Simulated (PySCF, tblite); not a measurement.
# AlH10O3PSeSi2, an adsorbate on a surface model (P on Si): infrared bands, interaction energy, NMR shifts and core binding energies, part 4 of 4

tblite 0.8.0 and PySCF 2.14.0. Atoms count from 0, parts from 1. The steps go on from the part before.

## Step 8: Counterpoise and decomposition: HF/pcseg-1

What the job is given:

```
{"job": {"kind": "inter", "xc": "HF", "basis": "pcseg-1", "scf": {"max_cycle": 79}, "iso": false}, "charge": 0, "multiplicity": 3, "parts": [{"atoms": "0-14", "charge": 0, "multiplicity": 1}, {"atoms": "15-17", "charge": 0, "multiplicity": 1}]}
Si     1.627352     0.551415    -1.908008
P      1.549715    -1.020661    -0.306950
Si     2.015028     0.191159     1.518656
O     -0.087219    -1.120693    -0.095257
Al    -1.626865    -0.498200    -0.323726
O     -2.914961    -1.367447     0.239747
O     -1.736460     0.970425    -1.080676
H      3.041605     0.627166    -2.278773
H      1.148661     1.875496    -1.494894
H      0.813392     0.048891    -3.024260
H      3.436617     0.533663     1.442742
H      1.192395     1.408165     1.610113
H      1.742252    -0.650339     2.691745
H     -3.040643    -2.212254     0.651005
H     -2.444211     1.535400    -1.361704
Se     0.805634    -3.352861    -3.265662
H      1.278899    -4.614158    -2.761827
H      1.133495    -2.676825    -2.031742
```

Level: HF/pcseg-1 interaction energy, counterpoise and uncorrected, gas phase.

What it wrote:

```text
part 1, own basis, geometry of the cluster
final grid: 124272 points
cycle   1  E = -1389.6198240022  dE =  3.533e-01  |g| = 8.231e-01  |ddm| = 3.928e+00
cycle   2  E = -1389.7379568761  dE = -1.181e-01  |g| = 4.930e-01  |ddm| = 9.690e-01
cycle   3  E = -1389.7849027926  dE = -4.695e-02  |g| = 7.530e-02  |ddm| = 3.648e-01
cycle   4  E = -1389.7871555150  dE = -2.253e-03  |g| = 2.054e-02  |ddm| = 1.365e-01
cycle   5  E = -1389.7873136715  dE = -1.582e-04  |g| = 7.812e-03  |ddm| = 3.635e-02
cycle   6  E = -1389.7873376388  dE = -2.397e-05  |g| = 1.974e-03  |ddm| = 1.437e-02
cycle   7  E = -1389.7873408819  dE = -3.243e-06  |g| = 5.251e-04  |ddm| = 6.632e-03
cycle   8  E = -1389.7873412027  dE = -3.208e-07  |g| = 1.783e-04  |ddm| = 2.170e-03
cycle   9  E = -1389.7873412414  dE = -3.863e-08  |g| = 5.441e-05  |ddm| = 7.995e-04
cycle  10  E = -1389.7873412455  dE = -4.118e-09  |g| = 1.835e-05  |ddm| = 2.615e-04
cycle  11  E = -1389.7873412459  dE = -4.356e-10  |g| = 6.810e-06  |ddm| = 8.447e-05
converged SCF energy = -1389.7873412459

part 2, own basis, geometry of the cluster
final grid: 23824 points
cycle   1  E = -2400.6729530754  dE = -1.075e+00  |g| = 1.824e-01  |ddm| = 1.538e+00
cycle   2  E = -2400.6878479205  dE = -1.489e-02  |g| = 5.269e-02  |ddm| = 2.770e-01
cycle   3  E = -2400.6890151866  dE = -1.167e-03  |g| = 1.458e-02  |ddm| = 7.066e-02
cycle   4  E = -2400.6891722620  dE = -1.571e-04  |g| = 2.911e-03  |ddm| = 2.593e-02
cycle   5  E = -2400.6891776533  dE = -5.391e-06  |g| = 6.174e-04  |ddm| = 5.815e-03
cycle   6  E = -2400.6891779324  dE = -2.791e-07  |g| = 9.497e-05  |ddm| = 1.469e-03
cycle   7  E = -2400.6891779389  dE = -6.486e-09  |g| = 8.371e-06  |ddm| = 3.100e-04
cycle   8  E = -2400.6891779389  dE = -5.139e-11  |g| = 1.245e-06  |ddm| = 2.597e-05
converged SCF energy = -2400.6891779389

part 1, own basis, relaxed alone
final grid: 124272 points
cycle   1  E = -1389.6190298318  dE =  3.620e-01  |g| = 8.240e-01  |ddm| = 3.928e+00
cycle   2  E = -1389.7376216821  dE = -1.186e-01  |g| = 4.936e-01  |ddm| = 9.730e-01
cycle   3  E = -1389.7847291070  dE = -4.711e-02  |g| = 7.543e-02  |ddm| = 3.665e-01
cycle   4  E = -1389.7869907135  dE = -2.262e-03  |g| = 2.064e-02  |ddm| = 1.367e-01
cycle   5  E = -1389.7871513401  dE = -1.606e-04  |g| = 7.822e-03  |ddm| = 3.671e-02
cycle   6  E = -1389.7871754421  dE = -2.410e-05  |g| = 2.001e-03  |ddm| = 1.440e-02
cycle   7  E = -1389.7871787473  dE = -3.305e-06  |g| = 5.374e-04  |ddm| = 6.668e-03
cycle   8  E = -1389.7871790807  dE = -3.334e-07  |g| = 1.816e-04  |ddm| = 2.200e-03
cycle   9  E = -1389.7871791207  dE = -4.000e-08  |g| = 5.595e-05  |ddm| = 8.099e-04
cycle  10  E = -1389.7871791249  dE = -4.160e-09  |g| = 2.014e-05  |ddm| = 2.588e-04
cycle  11  E = -1389.7871791253  dE = -4.704e-10  |g| = 8.686e-06  |ddm| = 8.209e-05
converged SCF energy = -1389.7871791253

part 2, own basis, relaxed alone
final grid: 23824 points
cycle   1  E = -2400.6728084327  dE = -1.069e+00  |g| = 1.823e-01  |ddm| = 1.539e+00
cycle   2  E = -2400.6876613987  dE = -1.485e-02  |g| = 5.276e-02  |ddm| = 2.766e-01
cycle   3  E = -2400.6888312510  dE = -1.170e-03  |g| = 1.460e-02  |ddm| = 7.066e-02
cycle   4  E = -2400.6889893055  dE = -1.581e-04  |g| = 2.916e-03  |ddm| = 2.613e-02
cycle   5  E = -2400.6889947294  dE = -5.424e-06  |g| = 6.191e-04  |ddm| = 5.846e-03
cycle   6  E = -2400.6889950103  dE = -2.809e-07  |g| = 9.445e-05  |ddm| = 1.475e-03
cycle   7  E = -2400.6889950167  dE = -6.407e-09  |g| = 8.205e-06  |ddm| = 3.070e-04
cycle   8  E = -2400.6889950167  dE = -4.229e-11  |g| = 1.181e-06  |ddm| = 2.528e-05
converged SCF energy = -2400.6889950167

cluster
final grid: 18408 points
cycle   1  E = -3790.0145014441  dE = -3.812e-01  |g| = 6.836e-01  |ddm| = 3.253e+00
cycle   2  E = -3790.1879013894  dE = -1.734e-01  |g| = 5.094e-01  |ddm| = 1.641e+00
cycle   3  E = -3790.3028489073  dE = -1.149e-01  |g| = 8.274e-02  |ddm| = 4.762e-01
cycle   4  E = -3790.3156297509  dE = -1.278e-02  |g| = 4.634e-02  |ddm| = 4.109e-01
cycle   5  E = -3790.3214108870  dE = -5.781e-03  |g| = 3.107e-02  |ddm| = 3.016e-01
cycle   6  E = -3790.3257218108  dE = -4.311e-03  |g| = 1.730e-02  |ddm| = 3.658e-01
cycle   7  E = -3790.3275456633  dE = -1.824e-03  |g| = 7.401e-03  |ddm| = 3.332e-01
cycle   8  E = -3790.3277251967  dE = -1.795e-04  |g| = 4.092e-03  |ddm| = 7.549e-02
cycle   9  E = -3790.3277826249  dE = -5.743e-05  |g| = 1.772e-03  |ddm| = 5.395e-02
cycle  10  E = -3790.3277924718  dE = -9.847e-06  |g| = 9.392e-04  |ddm| = 1.510e-02
cycle  11  E = -3790.3277965360  dE = -4.064e-06  |g| = 4.337e-04  |ddm| = 1.263e-02
cycle  12  E = -3790.3277973310  dE = -7.950e-07  |g| = 2.212e-04  |ddm| = 6.211e-03
cycle  13  E = -3790.3277974900  dE = -1.590e-07  |g| = 1.313e-04  |ddm| = 2.592e-03
cycle  14  E = -3790.3277975641  dE = -7.414e-08  |g| = 8.400e-05  |ddm| = 1.876e-03
cycle  15  E = -3790.3277976026  dE = -3.850e-08  |g| = 6.433e-05  |ddm| = 1.360e-03
cycle  16  E = -3790.3277976320  dE = -2.933e-08  |g| = 4.637e-05  |ddm| = 1.359e-03
cycle  17  E = -3790.3277976585  dE = -2.650e-08  |g| = 2.743e-05  |ddm| = 1.889e-03
cycle  18  E = -3790.3277976679  dE = -9.431e-09  |g| = 1.423e-05  |ddm| = 1.310e-03
cycle  19  E = -3790.3277976696  dE = -1.663e-09  |g| = 7.107e-06  |ddm| = 5.217e-04
cycle  20  E = -3790.3277976699  dE = -3.020e-10  |g| = 3.648e-06  |ddm| = 2.039e-04
converged SCF energy = -3790.3277976699

part 1 in the basis of the cluster
final grid: 18408 points
cycle   1  E = -1389.7882834843  dE = -9.355e-04  |g| = 7.093e-03  |ddm| = 4.642e-01
cycle   2  E = -1389.7883158748  dE = -3.239e-05  |g| = 1.565e-03  |ddm| = 8.177e-02
cycle   3  E = -1389.7883179205  dE = -2.046e-06  |g| = 3.513e-04  |ddm| = 2.017e-02
cycle   4  E = -1389.7883179927  dE = -7.214e-08  |g| = 1.828e-04  |ddm| = 1.142e-03
cycle   5  E = -1389.7883180122  dE = -1.955e-08  |g| = 5.035e-05  |ddm| = 5.868e-04
cycle   6  E = -1389.7883180146  dE = -2.372e-09  |g| = 1.815e-05  |ddm| = 2.011e-04
cycle   7  E = -1389.7883180150  dE = -3.854e-10  |g| = 5.259e-06  |ddm| = 9.425e-05
converged SCF energy = -1389.7883180150

part 2 in the basis of the cluster
final grid: 18408 points
cycle   1  E = -2400.6899651574  dE = -7.886e-04  |g| = 6.551e-03  |ddm| = 1.830e-01
cycle   2  E = -2400.6900063309  dE = -4.117e-05  |g| = 1.757e-03  |ddm| = 3.196e-02
cycle   3  E = -2400.6900100910  dE = -3.760e-06  |g| = 2.678e-04  |ddm| = 1.048e-02
cycle   4  E = -2400.6900101613  dE = -7.035e-08  |g| = 6.785e-05  |ddm| = 1.017e-03
cycle   5  E = -2400.6900101646  dE = -3.317e-09  |g| = 1.622e-05  |ddm| = 1.638e-04
cycle   6  E = -2400.6900101649  dE = -2.533e-10  |g| = 3.078e-06  |ddm| = 5.413e-05
converged SCF energy = -2400.6900101649

Interaction energy (kcal/mol)
  counterpoise       94.459
  uncorrected        93.328
  dispersion part     0.000
  deformation        -0.217
  binding            94.243
```

It took 41 s on 1 thread of Arm Neoverse V1, shared host; peak memory 0.61 GiB.

A normal end doesn't make this result sound: the multiplicity was set to 3.

## Step 9: Side by side

Energies in kcal/mol, with wall time:

```
                                                                                 run  counterpoise  BSSE  electrostatic  Pauli  orbital  dispersion  correlation  time
                                                                PBE0-D3(BJ)/def2-SVP         -2.97  1.35          -4.06   7.14    -4.99       -2.42            –  78 s
MP2/ma-def2-SVP Al:def2-SVP H:def2-SVP O:def2-SVP P:def2-SVP Se:def2-SVP Si:def2-SVP         -0.03  2.39          -4.40   9.83    -3.65           –        -4.19  26 s
```

## Step 10: Results

The summary covers parts 1 to 4.

| quantity | value |
| --- | --- |
| binding energy (GFN2-xTB) | -5.32 kcal/mol |
| strongest single infrared mode (GFN2-xTB) | 2260 cm⁻¹ |
| interaction energy, counterpoise (PBE0-D3(BJ)/def2-SVP) | -2.97 kcal/mol |
| superposition error | 1.35 kcal/mol |
| binding energy (with deformation) | -2.87 kcal/mol |
| ΔG of binding, 298 K, 1 atm (xTB thermal terms) | +6.9 kcal/mol |
| $^{1}$H shifts against TMS (PBE0/pcSseg-1) | 4.55, 4.46, 4.32, 4.23, 4.15, 3.92, 3.56, 1.81, 1.40, 0.86 ppm |
| $^{29}$Si shifts against TMS (PBE0/pcSseg-1) | -73.1, -73.7 ppm |
| $^{31}$P shifts against H3PO4 (PBE0/pcSseg-1) | 15.2 ppm |
| $^{17}$O shifts against H2O (PBE0/pcSseg-1) | 4.9, 1.0, -72.8 ppm |
| $^{27}$Al shifts against AlH4- (PBE0/pcSseg-1) | 3.1 ppm |
| $^{77}$Se shifts against Me2Se (PBE0/pcSseg-1) | -378 ppm |
| largest proton shift on binding | H17, +2.74 ppm |
| Si2p binding energies, SCAN/pcX-2 | Si2 106.64, Si0 106.51 eV |
| P2p binding energies, SCAN/pcX-2 | P1 136.72 eV |
| range of the interaction energy over the runs of this table | -2.97 to -0.03 kcal/mol |
| runs | 7, of which 0 failed and 1 ended on unsound input |

In words: In the structure that the search hands on, at its xTB geometry, the leading contact, judged by the atoms' radii, is H17···P1 (hydrogen bond, 2.43 Å). No mode is imaginary at GFN2-xTB; the softest lies at 6 cm⁻¹. The attractive terms split as orbital 43 %, electrostatic 35 %, dispersion 21 %, against 7.14 kcal/mol of Pauli repulsion. The terms sum to the uncorrected energy, so the orbital term holds the superposition error. The superposition error is 46 % of the corrected value, so this basis is small for the task. With harmonic xTB thermal terms the free energy of binding in the gas phase is about +6.9 kcal/mol; soft modes make that rough. The geometry is that of tight binding, not a minimum at this level, so the binding values are rough. A part with a negative deformation was relaxed at another level. On binding (GIAO PBE0/pcSseg-1 NMR shielding, non-relativistic, gas phase), H17 moves most among the protons, 2.74 ppm downfield. The interaction energy runs from -2.97 (PBE0-D3(BJ)/def2-SVP) to -0.03 kcal/mol (MP2/ma-def2-SVP Al:def2-SVP H:def2-SVP O:def2-SVP P:def2-SVP Se:def2-SVP Si:def2-SVP). Spin-orbit coupling is left out, which matters for shieldings and couplings at and beside the heavy atoms. A capped cluster stands for the solid here, so long-range fields and strain are missing, and bands or shifts of the capping hydrogens have no counterpart in it.
